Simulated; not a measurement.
# Cs3VO3: a trial structure relaxed, part 2 of 4

Where does Cs3VO3 go from the start given, Ca3PCl3 type (Pm-3m, No. 221)?

DFT PBE, scalar-relativistic, plane waves, PAW.

## 3. Relaxing cell and atoms

input.yaml reads:

```yaml
crystal:
  lattice:
    - [5.6615367638, 0.0, 0.0]
    - [0.0, 5.6615367638, 0.0]
    - [0.0, 0.0, 5.6615367638]
  atoms:
    - { symbol: Cs, position: [0.5, 0.0, 0.0] }
    - { symbol: Cs, position: [0.0, 0.5, 0.0] }
    - { symbol: Cs, position: [0.0, 0.0, 0.5] }
    - { symbol: V, position: [0.0, 0.0, 0.0], spin: 3.88 }
    - { symbol: O, position: [0.0, 0.5, 0.5], spin: 1.01 }
    - { symbol: O, position: [0.5, 0.0, 0.5], spin: 1.01 }
    - { symbol: O, position: [0.5, 0.5, 0.0], spin: 1.01 }
basis:
  ecutwfc: 420
kpoints:
  mp_grid: { grid: [8, 8, 8] }
hamiltonian:
  xc: pbe
scf:
  occupations: { method: gaussian, width: 0.1 }
output:
  forces: true
  stress: true
  eigenvalues: true
  populations: true
magnetization:
  spin_polarized: true
relax:
  adjacent_minimum: "off"
  f_tol: 0.01
  max_steps: 80
  cell: { stress_tol: 0.05 }
```

Launch:

```
$ dft run input.yaml --threads 1 --pin off --max-ram 2560MiB --backend cpu --events-out ev --progress --plain --runs-dir out
```

Output:

```text
Warning: where an SCF of this run starts from atoms to list the orders of its open shells, V (site 3, from 0) starts with 3.00 μB on its 3d shell, in the place of the 3.88 μB that the deck gives it: its open shells can hold no more by Hund's first rule. To start from spheres of the given moment, type scf.initial_density.shell_occupations: []
Warning: RAYON_NUM_THREADS=1 ignored (pool sized by the plan → 1); use --threads N
Engine: dft, aarch64-unknown-linux-gnu
Pseudopotentials: kind: paw
Pseudopotential: Cs, paw, valence charge 9, recommended cutoff 420 eV (normal), Cs.paw
Pseudopotential: V, paw, valence charge 13, recommended cutoff 420 eV (normal), V.paw
Pseudopotential: O, paw, valence charge 6, recommended cutoff 420 eV (normal), O.paw
Functional definition: PBE
  parameter kappa = 0.804
  parameter beta = 0.06672455060314922
  exchange = pbe_x(kappa = kappa, mu = beta*pi^2/3)
  correlation = pbe_c(beta = beta)
Crystal: 7 atoms, lattice volume = 181.469 Å³
Basis set: ecut = 420 eV, 3575 PW (Γ), exchange–correlation on 80×80×80 points (8 copies of the dense FFT grid, shifted against one another)
Bands: 40, of which v1, the nominal top of the filled ones, is band 29 counted from 1 (28 counted from 0)
Symmetry: 48 space group operations
Space group: Pm-3m (ITA 221), of the structure as read, at distance tolerance 5.7e-5 Å
Magnetic group: BNS 221.92 (UNI 1594), of the structure as read, at distance tolerance 5.7e-5 Å
k-points: 35 of 512
Non-local potential: Cs, projectors of the file, l = 0: 3, l = 1: 2, l = 2: 2, l = 3: 2
Non-local potential: V, projectors of the file, l = 0: 3, l = 1: 2, l = 2: 3, l = 3: 1
Non-local potential: O, projectors of the file, l = 0: 2, l = 1: 2, l = 2: 1
PAW form: soft (Blöchl's): semilocal exchange-correlation on the pseudo side does not see the compensation charge
PAW one-centre angular grid: Cs, 194 points (default); XC on 64 Gauss nodes
PAW one-centre angular grid: V, 590 points (default); XC on 64 Gauss nodes
PAW one-centre angular grid: O, 110 points (default); XC on 64 Gauss nodes
Initial density: superposition of atomic densities (chi_scale 0.1, normalization cell, long waves kept (reshape's long-wave potential 0.04 eV rms))
Starting moments: Σ|m| = 6.91 μB on 4 of 7 sites
Initial wavefunctions: pseudopotential atomic-orbital guess
Functional: x = pbe(κ = 0.804, μ = 0.2195149727645171), c = pbe(β = 0.06672455060314922)
SCF iter   1: F=—  HF=-21617.582180 eV  |F-HF|=—  |Δ(HF+E_count)|=         —  Δρ=1.01e-1 (↑7.31e-2 ↓1.01e-1)  dr2=9.08e1  dr2_m=1.40e0  M=9.284 μB ∫|m|=9.285 μB  β_m=0.30  ethr=3.10e-3  ⟨swp⟩=9.6  Hψ=14452  notcnv=0
Mixer restart at iter 1: flushing history
preconditioner: auto → Kerker (q_TF=auto, 2.256 Å⁻¹)  [metal: Δε(μ)=0.009 eV  Ē_g=8.411 eV  σ=0.100 eV  W_gap=0.05  n_scr=32 (ndim 8)  ℏωp=18.3 eV  f_vac=0.034  D(μ)=8.39/eV (n_scr^D=80)]
spin=Collinear: Kerker preconditioning applied to the charge; magnetization (m = ρ↑ − ρ↓) channel mixes plain (no charge-response kernel on spin).
SCF iter   2: F=—  HF=-21615.790628 eV  |F-HF|=—  |Δ(HF+E_count)|=    1.79e0  Δρ=5.01e-2 (↑2.83e-2 ↓5.01e-2)  dr2=2.81e1  dr2_m=7.99e-1  M=8.796 μB ∫|m|=8.802 μB  β_m=0.42  ethr=3.10e-3  ⟨swp⟩=3.5  Hψ=7036  notcnv=0  defer=221
SCF iter   3: F=—  HF=-21612.172484 eV  |F-HF|=—  |Δ(HF+E_count)|=    3.62e0  Δρ=1.81e-2 (↑1.81e-2 ↓1.73e-2)  dr2=3.77e0  dr2_m=8.73e-2  M=8.117 μB ∫|m|=8.162 μB  β_m=0.62  ethr=3.10e-3  ⟨swp⟩=3.2  Hψ=5959  notcnv=0  defer=262
SCF iter   4: F=—  HF=-21614.230894 eV  |F-HF|=—  |Δ(HF+E_count)|=    2.06e0  Δρ=1.80e-2 (↑9.62e-3 ↓1.80e-2)  dr2=1.00e0  dr2_m=1.83e-1  M=7.673 μB ∫|m|=7.747 μB  β_m=0.81  ethr=3.10e-3  ⟨swp⟩=3.1  Hψ=5602  notcnv=0  defer=207
SCF iter   5: F=—  HF=-21614.908186 eV  |F-HF|=—  |Δ(HF+E_count)|=   6.77e-1  Δρ=7.27e-3 (↑7.01e-3 ↓7.27e-3)  dr2=2.91e-1  dr2_m=4.33e-2  M=7.666 μB ∫|m|=7.722 μB  β_m=0.79  ethr=1.72e-3  ⟨swp⟩=3.1  Hψ=5746  notcnv=0  defer=211
SCF iter   6: F=—  HF=-21614.903218 eV  |F-HF|=—  |Δ(HF+E_count)|=         —  Δρ=2.87e-3 (↑2.87e-3 ↓2.54e-3)  dr2=9.06e-2  dr2_m=5.27e-4  M=7.643 μB ∫|m|=7.692 μB  β_m=0.79  ethr=5.02e-4  ⟨swp⟩=2.0  Hψ=5153  notcnv=0  defer=259
Mixer restart at iter 6: flushing history
SCF iter   7: F=—  HF=-21614.954513 eV  |F-HF|=—  |Δ(HF+E_count)|=   5.13e-2  Δρ=1.48e-3 (↑1.48e-3 ↓1.25e-3)  dr2=3.89e-2  dr2_m=6.54e-4  M=7.662 μB ∫|m|=7.708 μB  β_m=0.89  ethr=1.56e-4  ⟨swp⟩=2.0  Hψ=4145  notcnv=0  defer=273
SCF iter   8: F=—  HF=-21614.958375 eV  |F-HF|=—  |Δ(HF+E_count)|=   3.86e-3  Δρ=1.60e-3 (↑1.06e-3 ↓1.60e-3)  dr2=2.17e-2  dr2_m=9.90e-4  M=7.654 μB ∫|m|=7.699 μB  β_m=0.95  ethr=6.71e-5  ⟨swp⟩=2.1  Hψ=3912  notcnv=0  defer=267
SCF iter   9: F=—  HF=-21614.970017 eV  |F-HF|=—  |Δ(HF+E_count)|=   1.16e-2  Δρ=2.96e-3 (↑1.62e-3 ↓2.96e-3)  dr2=1.25e-2  dr2_m=4.92e-3  M=7.594 μB ∫|m|=7.640 μB  β_m=0.87  ethr=3.75e-5  ⟨swp⟩=2.6  Hψ=4874  notcnv=0  defer=280
SCF iter  10: F=—  HF=-21614.976569 eV  |F-HF|=—  |Δ(HF+E_count)|=   6.55e-3  Δρ=2.76e-3 (↑9.72e-4 ↓2.76e-3)  dr2=5.73e-3  dr2_m=3.95e-3  M=7.612 μB ∫|m|=7.657 μB  β_m=0.99  ethr=2.16e-5  ⟨swp⟩=2.0  Hψ=5290  notcnv=0  defer=279
SCF iter  11: F=—  HF=-21614.981444 eV  |F-HF|=—  |Δ(HF+E_count)|=   4.88e-3  Δρ=2.71e-3 (↑5.44e-4 ↓2.71e-3)  dr2=5.37e-3  dr2_m=3.39e-3  M=7.618 μB ∫|m|=7.664 μB  β_m=0.46  ethr=9.89e-6  ⟨swp⟩=2.0  Hψ=4408  notcnv=0  defer=280
SCF iter  12: F=—  HF=-21614.983910 eV  |F-HF|=—  |Δ(HF+E_count)|=   2.47e-3  Δρ=2.33e-3 (↑4.39e-4 ↓2.33e-3)  dr2=3.84e-3  dr2_m=2.62e-3  M=7.625 μB ∫|m|=7.671 μB  β_m=0.21  ethr=9.26e-6  ⟨swp⟩=2.0  Hψ=3735  notcnv=0  defer=278
SCF iter  13: F=—  HF=-21614.987624 eV  |F-HF|=—  |Δ(HF+E_count)|=   3.71e-3  Δρ=1.63e-3 (↑3.17e-4 ↓1.63e-3)  dr2=1.62e-3  dr2_m=1.31e-3  M=7.628 μB ∫|m|=7.677 μB  β_m=0.18  ethr=6.62e-6  ⟨swp⟩=2.1  Hψ=4378  notcnv=0  defer=278
SCF iter  14: F=—  HF=-21614.991126 eV  |F-HF|=—  |Δ(HF+E_count)|=   3.50e-3  Δρ=1.14e-3 (↑1.92e-4 ↓1.14e-3)  dr2=1.06e-3  dr2_m=6.02e-4  M=7.638 μB ∫|m|=7.689 μB  β_m=0.86  ethr=2.80e-6  ⟨swp⟩=2.5  Hψ=4699  notcnv=0  defer=272
SCF iter  15: F=—  HF=-21614.994831 eV  |F-HF|=—  |Δ(HF+E_count)|=   3.71e-3  Δρ=1.05e-3 (↑1.83e-4 ↓1.05e-3)  dr2=9.46e-4  dr2_m=4.83e-4  M=7.667 μB ∫|m|=7.719 μB  β_m=0.94  ethr=1.83e-6  ⟨swp⟩=3.1  Hψ=5929  notcnv=0  defer=273
SCF iter  16: F=—  HF=-21614.995767 eV  |F-HF|=—  |Δ(HF+E_count)|=   9.36e-4  Δρ=7.47e-5 (↑7.47e-5 ↓3.94e-5)  dr2=2.73e-5  dr2_m=1.71e-6  M=7.655 μB ∫|m|=7.705 μB  β_m=0.97  ethr=1.63e-6  ⟨swp⟩=2.7  Hψ=5037  notcnv=0  defer=273
SCF iter  17: F=—  HF=-21614.996164 eV  |F-HF|=—  |Δ(HF+E_count)|=   3.98e-4  Δρ=5.79e-5 (↑2.04e-5 ↓5.79e-5)  dr2=4.08e-6  dr2_m=1.50e-6  M=7.654 μB ∫|m|=7.704 μB  β_m=0.98  ethr=4.71e-8  ⟨swp⟩=2.0  Hψ=4740  notcnv=0  defer=273
SCF iter  18: F=—  HF=-21617.245217 eV  |F-HF|=—  |Δ(HF+E_count)|=         —  Δρ=6.88e-2 (↑6.88e-2 ↓6.78e-2)  dr2=1.96e-2  dr2_m=7.76e0  M=2.000 μB ∫|m|=7.094 μB  β_m=1.00  ethr=7.03e-9  ⟨swp⟩=2.9  Hψ=4926  notcnv=0  defer=273
Mixer restart at iter 18: flushing history
SCF iter  19: F=—  HF=-21614.978848 eV  |F-HF|=—  |Δ(HF+E_count)|=    2.27e0  Δρ=1.22e-2 (↑9.75e-3 ↓1.22e-2)  dr2=1.06e-2  dr2_m=1.99e-1  M=2.000 μB ∫|m|=7.498 μB  β_m=0.98  ethr=8.62e-5  ⟨swp⟩=3.8  Hψ=6614  notcnv=0  defer=274
SCF iter  20: F=—  HF=-21614.988655 eV  |F-HF|=—  |Δ(HF+E_count)|=   9.81e-3  Δρ=4.15e-3 (↑4.15e-3 ↓1.74e-3)  dr2=1.00e-2  dr2_m=1.40e-2  M=2.000 μB ∫|m|=7.605 μB  β_m=0.99  ethr=1.83e-5  ⟨swp⟩=2.5  Hψ=6128  notcnv=0  defer=276
SCF iter  21: F=—  HF=-21614.992238 eV  |F-HF|=—  |Δ(HF+E_count)|=   3.58e-3  Δρ=2.67e-3 (↑1.97e-3 ↓2.67e-3)  dr2=1.66e-2  dr2_m=3.66e-3  M=2.000 μB ∫|m|=7.658 μB  β_m=0.80  ethr=1.73e-5  ⟨swp⟩=2.5  Hψ=5480  notcnv=0  defer=275
SCF iter  22: F=—  HF=-21614.991886 eV  |F-HF|=—  |Δ(HF+E_count)|=   3.53e-4  Δρ=5.10e-4 (↑3.49e-4 ↓5.10e-4)  dr2=8.69e-4  dr2_m=5.70e-5  M=2.000 μB ∫|m|=7.651 μB  β_m=0.89  ethr=1.73e-5  ⟨swp⟩=2.0  Hψ=5170  notcnv=0  defer=275
SCF iter  23: F=—  HF=-21614.992303 eV  |F-HF|=—  |Δ(HF+E_count)|=   4.18e-4  Δρ=2.54e-4 (↑2.54e-4 ↓1.12e-4)  dr2=1.77e-4  dr2_m=3.11e-5  M=2.000 μB ∫|m|=7.646 μB  β_m=0.90  ethr=1.50e-6  ⟨swp⟩=2.0  Hψ=4376  notcnv=0  defer=275
SCF iter  24: F=—  HF=-21614.992279 eV  |F-HF|=—  |Δ(HF+E_count)|=         —  Δρ=1.23e-4 (↑1.23e-4 ↓3.57e-5)  dr2=4.24e-5  dr2_m=6.78e-6  M=2.000 μB ∫|m|=7.640 μB  ethr=3.06e-7  ⟨swp⟩=2.0  Hψ=3712  notcnv=0  defer=275
Mixer restart at iter 24: flushing history
SCF iter  25: F=—  HF=-21614.996171 eV  |F-HF|=—  |Δ(HF+E_count)|=         —  Δρ=1.00e-5 (↑1.00e-5 ↓7.17e-6)  dr2=6.15e-7  dr2_m=2.15e-8  M=7.654 μB ∫|m|=7.704 μB  β_m=0.90  ethr=7.03e-9  ⟨swp⟩=4.6  Hψ=6336  notcnv=0  defer=200
SCF iter  26: F=—  HF=-21614.996172 eV  |F-HF|=—  |Δ(HF+E_count)|=   8.36e-7  Δρ=1.13e-5 (↑1.13e-5 ↓4.72e-6)  dr2=3.02e-7  dr2_m=5.05e-8  M=7.654 μB ∫|m|=7.704 μB  β_m=0.81  ethr=1.06e-9  ⟨swp⟩=2.0  Hψ=5374  notcnv=0  defer=200
SCF iter  27: F=—  HF=-21614.996172 eV  |F-HF|=—  |Δ(HF+E_count)|=   1.95e-7  Δρ=3.98e-6 (↑3.05e-6 ↓3.98e-6)  dr2=9.86e-8  dr2_m=5.94e-9  M=7.654 μB ∫|m|=7.704 μB  β_m=0.90  ethr=5.21e-10  ⟨swp⟩=2.0  Hψ=4653  notcnv=0  defer=200
SCF iter  28: F=-21614.996172 eV  HF=-21614.996172 eV  |F-HF|=5.19e-8  |Δ(HF+E_count)|=   2.85e-7  Δρ=4.00e-6 (↑1.51e-6 ↓4.00e-6)  dr2=3.10e-8  dr2_m=6.36e-9  M=7.654 μB ∫|m|=7.704 μB  ethr=1.70e-10  ⟨swp⟩=9.6  Hψ=13774  notcnv=0
SCF 1 converged in 28 iterations: F = -21614.996172 eV  dr2 = 3.10e-8
relax step   1: F+E_penalty+E_count = -21614.99617213 eV  Δ(F+E_penalty+E_count) = +0.000e0 eV  max|allowed force component| = 2.300e-29 eV/Å  Δτ_max = 0.0000 Å  P = +3.745 GPa  Ω = 181.469 Å³  (28 SCF iters, dr2 threshold 1.00e-7 eV, accepted)
[... from here on, the SCF cycles and remarks between the steps are left out ...]
relax step   2: F+E_penalty+E_count = -21615.47006725 eV  Δ(F+E_penalty+E_count) = -4.739e-1 eV  max|allowed force component| = 5.649e-30 eV/Å  Δτ_max = 0.0000 Å  P = +1.510 GPa  Ω = 209.049 Å³  energy of the carried Pulay correction = -3.291e-2 eV  (15 SCF iters, dr2 threshold 7.00e-7 eV, accepted)
relax step   3: F+E_penalty+E_count = -21615.49751670 eV  Δ(F+E_penalty+E_count) = -2.745e-2 eV  max|allowed force component| = 1.482e-29 eV/Å  Δτ_max = 0.0000 Å  P = -0.747 GPa  Ω = 232.896 Å³  energy of the carried Pulay correction = -5.786e-2 eV  (11 SCF iters, dr2 threshold 7.00e-7 eV, accepted)
relax step   4: F+E_penalty+E_count = -21615.52571313 eV  Δ(F+E_penalty+E_count) = -2.820e-2 eV  max|allowed force component| = 8.149e-30 eV/Å  Δτ_max = 0.0000 Å  P = +0.013 GPa  Ω = 224.423 Å³  energy of the carried Pulay correction = -4.933e-2 eV  (10 SCF iters, dr2 threshold 7.00e-7 eV, accepted)
relax step   5: F+E_penalty+E_count = -21615.68641398 eV  Δ(F+E_penalty+E_count) = -1.607e-1 eV  max|allowed force component| = 9.443e-30 eV/Å  Δτ_max = 0.0000 Å  P = +0.988 GPa  Ω = 224.423 Å³  stress off target by 9.88e-1 GPa  SCF on the basis re-selected at this cell (its energy is not comparable with the rows above)  (14 SCF iters)
relax step   6: F+E_penalty+E_count = -21615.71787577 eV  Δ(F+E_penalty+E_count) = -3.146e-2 eV  max|allowed force component| = 3.133e-29 eV/Å  Δτ_max = 0.0000 Å  P = +0.404 GPa  Ω = 235.217 Å³  energy of the carried Pulay correction = -1.461e-2 eV  (9 SCF iters, dr2 threshold 7.00e-7 eV, accepted)
relax step   7: F+E_penalty+E_count = -21615.71430141 eV  Δ(F+E_penalty+E_count) = +3.574e-3 eV  max|allowed force component| = 5.367e-30 eV/Å  Δτ_max = 0.0000 Å  P = +0.050 GPa  Ω = 243.287 Å³  energy of the carried Pulay correction = -2.935e-2 eV  (8 SCF iters, dr2 threshold 4.07e-7 eV, accepted)
relax step   8: F+E_penalty+E_count = -21615.71203068 eV  Δ(F+E_penalty+E_count) = +2.271e-3 eV  max|allowed force component| = 1.227e-29 eV/Å  Δτ_max = 0.0000 Å  P = +0.003 GPa  Ω = 244.461 Å³  energy of the carried Pulay correction = -3.182e-2 eV  (12 SCF iters, accepted)
relax step   9: F+E_penalty+E_count = -21615.74618593 eV  Δ(F+E_penalty+E_count) = -3.416e-2 eV  max|allowed force component| = 4.552e-30 eV/Å  Δτ_max = 0.0000 Å  P = +0.039 GPa  Ω = 244.461 Å³  stress off target by 3.93e-2 GPa  SCF on the basis re-selected at this cell (its energy is not comparable with the rows above)  (12 SCF iters)
basis re-selected at this cell: Δ(F+E_penalty+E_count) = -3.416e-2 eV, ΔP = +0.037 GPa vs the last step (what re-selecting the basis moved, of the pressure what is left beyond the Pulay correction that the steps carried, after the strain that the cell walked since its last selection, with what the two solves' SCF thresholds leave and, on support functions, any second-order correction that the steps lacked; it is no measure of the basis error at this ecutwfc). This SCF's stress stands 3.93e-2 GPa from its target on what of the cell is left free (relax.cell.stress_tol is 5.00e-2 GPa) and its largest allowed force component is 4.55e-30 eV/Å (relax.f_tol is 1.00e-2 eV/Å): within both
SCF converged after 12 iterations
Magnetization: 7.9869 μB (32.9934 up, 25.0066 down)
Absolute magnetization: 8.0985 μB (∫|ρ↑−ρ↓|, with the PAW one-centre terms)
Spin contamination: 0.0190 ħ² per cell (⟨S²⟩ above its minimum at these occupations)
Per-site moments (μB) at R_I (Å): [(0.05177223827214409, 1.2896259539729216), (0.05177223827214517, 1.2896259539729216), (0.05177223827214521, 1.2896259539729216), (3.7614140770194906, 1.2896259539729216), (0.9815240575053091, 1.2896259539729216), (0.9815240575053077, 1.2896259539729216), (0.9815240575053078, 1.2896259539729216)]
Free energy (F): -21615.746186 eV
Harris-Foulkes:  -21615.746186 eV  (|F-HF|=5.09e-11)
Internal energy: -21615.727134 eV  (E = F + TS)
E sigma→0 (E₀):  -21615.736660 eV
Entropy (-TS):   -0.019052 eV (-2.722 meV/atom)
Fermi energy:    3.369229 eV
--- Per-component energies (eV) ---
  E_band       = -539.633563
  E_kinetic    = 1276.788028
  E_local      = -4181.742877  (includes V_loc(G=0)·N_el)
  E_nonlocal   = 205.187479
  E_hartree    = 1678.615402
  E_xc         = -869.097135
  E_vxc        = -819.214362  (∫ρ·V_xc dr)
  E_paw        = -16793.523621  (= ΣΔE_a)
  E_vpaw       = -377.890188  (= ΣTr[D̂ρ^β])
  E_aug_tail   = 0.007222  (compensation charges beyond the density's cutoff)
  E_ewald      = -2931.961633
  E_smearing   = -0.019052  (= −TS)
  E_closure    = 0.000000  (closes the sum)
  Σ components = -21615.746186   (vs F -21615.746186, Δ=0.00e0)
--- Forces (eV/Å), atoms counted from 1 ---
  atom   1  Cs     0.00000000     0.00000000     0.00000000
  atom   2  Cs    -0.00000000     0.00000000    -0.00000000
  atom   3  Cs    -0.00000000     0.00000000    -0.00000000
  atom   4  V      0.00000000    -0.00000000     0.00000000
  atom   5  O     -0.00000000     0.00000000     0.00000000
  atom   6  O     -0.00000000    -0.00000000     0.00000000
  atom   7  O      0.00000000     0.00000000    -0.00000000
  max |Σ_I F_I| component: 6.79e-30 eV/Å
--- Stress (GPa, compression-positive) ---
        0.039293       0.000000       0.000000
        0.000000       0.039293      -0.000000
        0.000000      -0.000000       0.039293
  P = ⅓ Tr σ = 0.0393 GPa (0.393 kbar)
--- Band table (eV; the first three rows and the last of 70) ---
  k-point 0 ↑: bands = ["-61.0589", "-35.0506", "-35.0506", "-35.0506", "-18.0784", "-17.9566", "-17.9566", "-12.7695", "-12.7695", "-12.7604", "-5.6332", "-5.6332", "-5.6332", "-4.6424", "-4.6424", "-4.6424", "-4.6227", "-4.6227", "-4.6227", "0.8800", "0.8800", "0.8800", "1.3220", "2.4244", "2.4244", "2.4244", "2.6043", "2.6043", "2.6043", "2.6275", "2.6275", "2.6275", "2.7151", "2.7151", "7.2083", "7.5142", "7.5142", "7.5142", "8.1674", "8.1674"]
[... 3 lines left out ...]
--- Relaxed structure (7 steps of the walk, 7 accepted, 2 SCFs on fresh bases) ---
  F+E_penalty+E_count = -21615.74618593 eV   max|allowed force component| = 4.552e-30 eV/Å   (the final SCF, on the basis selected at the relaxed cell)
  cell:  # Å, volume = 244.4609 Å³
    - [6.252731898050529, 3.0513952556385265e-33, -1.7975346147614202e-33]
    - [1.8958372890061853e-33, 6.252731898050529, 0.0]
    - [-1.6691392851356043e-33, 0.0, 6.252731898050529]
  atoms:
    - { symbol: Cs, position: [0.5, -1.375725451578655e-46, -1.4026669198563843e-47] }
    - { symbol: Cs, position: [-3.560764057373227e-46, 0.5, -2.1730967028151236e-47] }
    - { symbol: Cs, position: [1.9697206807495445e-46, -5.887388577806865e-46, 0.5] }
    - { symbol: V, position: [1.3184988003224474e-45, 1.1238409007567198e-46, -6.298297223413323e-47] }
    - { symbol: O, position: [-7.827779461741215e-46, 0.5, 0.5] }
    - { symbol: O, position: [0.5, -4.830220384078616e-46, 0.5] }
    - { symbol: O, position: [0.5, 0.5, 5.818074220928691e-47] }
--- Löwdin populations: 7 sites ---
  site symbol       q [e]    m [muB]
     0     Cs      8.0970     0.0392
     1     Cs      8.0970     0.0392
     2     Cs      8.0970     0.0392
     3      V     12.8920     4.5377
     4      O      6.7333     1.0421
     5      O      6.7333     1.0421
     6      O      6.7333     1.0421
  spilling = 0.010640 (of n_electrons = 58.000000)
```

Wall time 9.4 min (1 thread of Arm Neoverse V2, shared host); peak memory 0.85 GiB.

Relaxation path:

| step | energy from step 1 (eV/cell) | largest force component (eV/Å) | pressure (GPa) | volume (Å³) |
| --- | --- | --- | --- | --- |
| 1 | 0.0000 | 0.0000 | 3.74 | 181.47 |
| 2 | -0.4739 | 0.0000 | 1.51 | 209.05 |
| 3 | -0.5013 | 0.0000 | -0.75 | 232.90 |
| 4 | -0.5295 | 0.0000 | 0.01 | 224.42 |
| 5 | -0.6902 | 0.0000 | 0.99 | 224.42 |
| 6 | -0.7217 | 0.0000 | 0.40 | 235.22 |
| 7 | -0.7181 | 0.0000 | 0.05 | 243.29 |
| 8 | -0.7159 | 0.0000 | 0.00 | 244.46 |
| 9 | -0.7500 | 0.0000 | 0.04 | 244.46 |

Step 1 is the start. Steps 5, 9 each repeat the geometry before them on a plane-wave basis chosen anew, so the energy can jump there without any move. The walk judges its steps with a correction for the finite basis (Pulay term) that this column leaves out, so accepted steps can climb here and lower ones be refused.

|  | before | after | change |
| --- | --- | --- | --- |
| a (Å) | 5.662 | 6.253 | +10.4 % |
| b (Å) | 5.662 | 6.253 | +10.4 % |
| c (Å) | 5.662 | 6.253 | +10.4 % |
| volume (Å³/atom) | 25.92 | 34.92 | +34.7 % |
| shortest distance (Å) | 2.831 | 3.126 | +10.4 % |
| space group (0.01 Å) | Pm-3m | Pm-3m | same |

The run keeps the 48 symmetry operations of the start, so it could not have lowered the symmetry.

Per atom:

```tsv
atom	moment in the atom's sphere (μB)	Löwdin electrons
Cs1	0.05	8.10
Cs2	0.05	8.10
Cs3	0.05	8.10
V4	3.76	12.89
O5	0.98	6.73
O6	0.98	6.73
O7	0.98	6.73
```

The Löwdin counts miss 0.62 of the 58 electrons, which the atomic orbitals do not span, so they are no charges.

[end of part 2 of 4]
